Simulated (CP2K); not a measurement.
# B2H3ClO (SMILES BOBCl) at AM1

Aim: the vertical ionisation energy of B2H3ClO at AM1, from 2 runs. 

The results are computed with CP2K 2026.2.

3 further runs of the same task are left out: 1 that didn't finish, 2 set aside as unsound or not needed.

## (1) The molecule

The species is B2H3ClO (7 atoms), meant as a singlet with charge 0. As SMILES, `BOBCl`. The coordinates come from a GFN2-xTB relaxation. This is one conformer, not always the lowest.

Bond lengths: B1–O2 1.304 Å, O2–B3 1.296 Å, B3–Cl4 1.742 Å, B1–H5 1.177 Å, B1–H6 1.177 Å, B3–H7 1.176 Å. Angles: B1–O2–B3 176.4°, O2–B3–Cl4 119.0°, O2–B1–H5 119.1°, O2–B1–H6 119.1°, O2–B3–H7 122.2°, Cl4–B3–H7 118.7°, H5–B1–H6 121.8°.

## (2) Energy and forces at AM1

The input, mol.inp:

```
&GLOBAL
  PROJECT mol
  RUN_TYPE ENERGY_FORCE
  PRINT_LEVEL MEDIUM
&END

&FORCE_EVAL
  METHOD QUICKSTEP
  &DFT
    CHARGE 0
    MULTIPLICITY 1
    &QS
      METHOD AM1
      EPS_DEFAULT 1.0E-10
      &SE
        &COULOMB
          CUTOFF [angstrom] 50
          RC_RANGE [angstrom] 0
        &END
        &EXCHANGE
          CUTOFF [angstrom] 50
          RC_RANGE [angstrom] 0
        &END
      &END
    &END
    &POISSON
      PERIODIC NONE
      POISSON_SOLVER ANALYTIC
    &END
    ! SCF settings
    &SCF
      SCF_GUESS ATOMIC
      EPS_SCF 1.0E-07
      MAX_SCF 100
      ADDED_MOS 2
      &DIAGONALIZATION
        ALGORITHM STANDARD
      &END
      &MIXING
        METHOD DIRECT_P_MIXING
        ALPHA 0.4
      &END
    &END
    ! extra output
    &PRINT
      &MOMENTS
        PERIODIC F
        REFERENCE COM
        MAX_MOMENT 1
      &END
      &MO ON
        ENERGIES T
        OCCUPATION_NUMBERS T
        NDIGITS 6
        &EACH
          QS_SCF 0
        &END
        ADD_LAST NUMERIC
      &END
      &HIRSHFELD OFF
      &END
    &END
  &END
  &SUBSYS
    &CELL
      ABC [angstrom] 14.6 16.3 14.1
      PERIODIC NONE
    &END
    &COORD
      UNIT bohr
      B     -0.7593864     2.4272965     0.0618318
      O      0.0802000     0.1244196    -0.1867994
      B      0.8538161    -2.1960129    -0.2955343
      Cl    -0.1451121    -4.3225784     2.0089112
      H      0.4257931     3.8886406     1.2484476
      H     -2.6638335     2.9975781    -0.9359436
      H      2.2085229    -2.9193623    -1.9009322
    &END
    &TOPOLOGY
      &CENTER_COORDINATES
      &END
    &END
  &END
  &PRINT
    &FORCES ON
    &END
  &END
&END
```

Started as:

```sh
$ OMP_NUM_THREADS=1 cp2k.psmp -i mol.inp -o mol.out
```

The log of the run:

```text
CP2K| version string:                                       CP2K version 2026.2
[...]
 GLOBAL| Method name                                                        CP2K
[...]
 GLOBAL| Run type                                                   ENERGY_FORCE
[...]
                             - Atoms:                                          7
[...]
                             - Spherical basis functions:                     19
[...]
 Number of electrons:                                                         22
[...]
     1 P_Mix/Diag. 0.40E+00    0.0     0.80832124       -27.1930755580 -2.72E+01
[...]
    18 DIIS/Diag.  0.37E-07    0.0     0.00000006       -32.2139755197 -2.84E-14
  *** SCF run converged in    18 steps ***
  Core-core repulsion energy [eV]:                           1130.06781777642050
  Core Hamiltonian energy [eV]:                             -1417.51255026378612
  Two-electron integral energy [eV]:                        -1178.28424184898995
  Electronic energy [eV]:                                   -2006.65467118828110
  Total energy [eV]:                                         -876.58685341186072
  Atomic reference energy [eV]:                               872.30869586039569
  Heat of formation [kcal/mol]:                               -98.65666466451047
[...]
 SE_DIPOLE| Moment [Debye]         -0.50098894      -1.12940150       1.17204222
 SE_DIPOLE| Derivative [a.u.]       0.00000000       0.00000000       0.00000000
 ENERGY| Total FORCE_EVAL ( QS ) energy [hartree]            -32.213975519685192
 FORCES| Atomic forces [hartree/bohr]
 FORCES|   Atom     x               y               z               |f|
 FORCES|      1 -6.34633658E-03  1.15981697E-02  4.82644906E-03   1.40743789E-02
 FORCES|      2  5.18320423E-03  1.09326083E-03 -8.90872715E-03   1.03646633E-02
 FORCES|      3 -3.77686784E-03 -9.87753908E-03  1.00417567E-02   1.45831199E-02
 FORCES|      4 -2.49701203E-03 -4.79206824E-03  5.51658090E-03   7.72215332E-03
 FORCES|      5  1.19828432E-02  4.38289912E-03  8.16496930E-03   1.51481042E-02
 FORCES|      6 -1.20309267E-02 -2.65012789E-03 -8.87419752E-03   1.51828113E-02
 FORCES|      7  7.48509576E-03  2.45405502E-04 -1.07668313E-02   1.31153169E-02
 FORCES| Sum    -1.94289029E-16  2.77555756E-17 -5.68989300E-16
 FORCES| Total atomic force                                       6.01886553E-16
[...]
```

Wall time 1 s (1 thread of Intel Xeon 6975P-C (Granite Rapids), shared host); peak memory 0.18 GiB.

## (3) The doublet cation

The input, mol.inp:

```
&GLOBAL
 PROJECT mol
 RUN_TYPE ENERGY_FORCE
 PRINT_LEVEL MEDIUM
&END

&FORCE_EVAL
 METHOD QUICKSTEP
 &DFT
  CHARGE 1
  MULTIPLICITY 2
  UKS T
  &QS
   METHOD AM1
   EPS_DEFAULT 1.0E-10
   &SE
    &COULOMB
     CUTOFF [angstrom] 50
     RC_RANGE [angstrom] 0
    &END
    &EXCHANGE
     CUTOFF [angstrom] 50
     RC_RANGE [angstrom] 0
    &END
   &END
  &END
  # isolated system
  &POISSON
   PERIODIC NONE
   POISSON_SOLVER ANALYTIC
  &END
  # SCF settings
  &SCF
   SCF_GUESS ATOMIC
   EPS_SCF 1.0E-07
   MAX_SCF 40
   &OT
    MINIMIZER DIIS
    PRECONDITIONER FULL_SINGLE_INVERSE
   &END
   &OUTER_SCF
    EPS_SCF 1.0E-07
    MAX_SCF 10
   &END
  &END
  &PRINT
   &MOMENTS
    PERIODIC F
    REFERENCE COM
    MAX_MOMENT 1
   &END
   &MO_CUBES
    NLUMO 5
    NHOMO -1
    WRITE_CUBE F
   &END
   &HIRSHFELD OFF
   &END
  &END
 &END
 # atoms, cell and kinds
 &SUBSYS
  &CELL
   ABC 14.6 16.3 14.1
   PERIODIC NONE
  &END
  &COORD
   UNIT bohr
   B     -0.7593864     2.4272965     0.0618318
   O      0.0802000     0.1244196    -0.1867994
   B      0.8538161    -2.1960129    -0.2955343
   Cl    -0.1451121    -4.3225784     2.0089112
   H      0.4257931     3.8886406     1.2484476
   H     -2.6638335     2.9975781    -0.9359436
   H      2.2085229    -2.9193623    -1.9009322
  &END
  &TOPOLOGY
   &CENTER_COORDINATES
   &END
  &END
 &END
 &PRINT
  &FORCES ON
  &END
 &END
&END
```

Started as:

```sh
$ OMP_NUM_THREADS=1 cp2k.psmp -i mol.inp > mol.out 2>&1
```

The log of the run:

```text
CP2K| version string:                                       CP2K version 2026.2
[...]
 GLOBAL| Method name                                                        CP2K
[...]
 GLOBAL| Run type                                                   ENERGY_FORCE
[...]
                             - Atoms:                                          7
[...]
                             - Spherical basis functions:                     19
[...]
 Number of electrons:                                                         11
[...]
     1 OT DIIS     0.80E-01    0.0     0.19632922       -27.4444511714 -2.74E+01
[...]
    37 OT DIIS     0.80E-01    0.0     0.00000009       -31.8304176275 -3.00E-12
  *** SCF run converged in    37 steps ***
  Core-core repulsion energy [eV]:                           1130.06781777642050
  Core Hamiltonian energy [eV]:                             -1387.72468404420306
  Two-electron integral energy [eV]:                        -1216.98569221962703
  Electronic energy [eV]:                                   -1996.21753015401669
  Total energy [eV]:                                         -866.14971237759607
  Atomic reference energy [eV]:                               872.30869586039569
  Heat of formation [kcal/mol]:                               142.02954445394974
[...]
 SE_DIPOLE| Moment [Debye]          0.82929451      -9.32390810       2.68721326
 SE_DIPOLE| Derivative [a.u.]       0.00000000       0.00000000       0.00000000
 *** WARNING in qs_scf_post_se.F:140 :: Printing of MO cube files not ***
 *** implemented for Semi-Empirical method.                           ***
 ENERGY| Total FORCE_EVAL ( QS ) energy [hartree]            -31.830417627545120
 FORCES| Atomic forces [hartree/bohr]
 FORCES|   Atom     x               y               z               |f|
 FORCES|      1  3.48465281E-02 -1.02618139E-01 -7.46963545E-03   1.08630376E-01
 FORCES|      2 -4.73197814E-02  1.48646932E-01  4.74517559E-03   1.56069179E-01
 FORCES|      3  1.64802728E-02 -1.07668350E-01  2.22510696E-02   1.11171863E-01
 FORCES|      4  1.94898927E-03  1.20854576E-02 -7.83261676E-03   1.45329533E-02
 FORCES|      5  1.58896741E-02  3.01182522E-02  1.85191161E-02   3.87627207E-02
 FORCES|      6 -3.16606215E-02  1.63378549E-02 -1.50860250E-02   3.86899032E-02
 FORCES|      7  9.81493864E-03  3.09799336E-03 -1.51270840E-02   1.82964273E-02
 FORCES| Sum    -2.08166817E-16  8.32667268E-16 -8.32667268E-17
 FORCES| Total atomic force                                       8.62323345E-16
[...]
```

Wall time 1.9 s (1 thread of Intel Xeon 6975P-C (Granite Rapids), shared host); peak memory 0.19 GiB.

## (4) Summary of results

At AM1:

```
                                                  quantity           value
                             singlet B2H3ClO: total energy    -32.21398 Eh
                            singlet B2H3ClO: dipole moment          1.70 D
                              singlet B2H3ClO: HOMO energy       -10.80 eV
                              singlet B2H3ClO: LUMO energy         0.49 eV
                            singlet B2H3ClO: HOMO–LUMO gap        11.29 eV
singlet B2H3ClO: heat of formation at this unrelaxed shape  -98.7 kcal/mol
                 singlet B2H3ClO: largest force on an atom      0.781 eV/Å
                              doublet cation: total energy    -31.83042 Eh
 doublet cation: heat of formation at this unrelaxed shape  142.0 kcal/mol
                  doublet cation: largest force on an atom      8.025 eV/Å
        vertical ionisation energy (to the doublet cation)       10.437 eV
```

In words: The vertical ionisation energy comes to 10.44 eV (1007 kJ/mol). The largest force (singlet B2H3ClO) is 0.78 eV/Å: the shape isn't a stationary point for this species at this level.
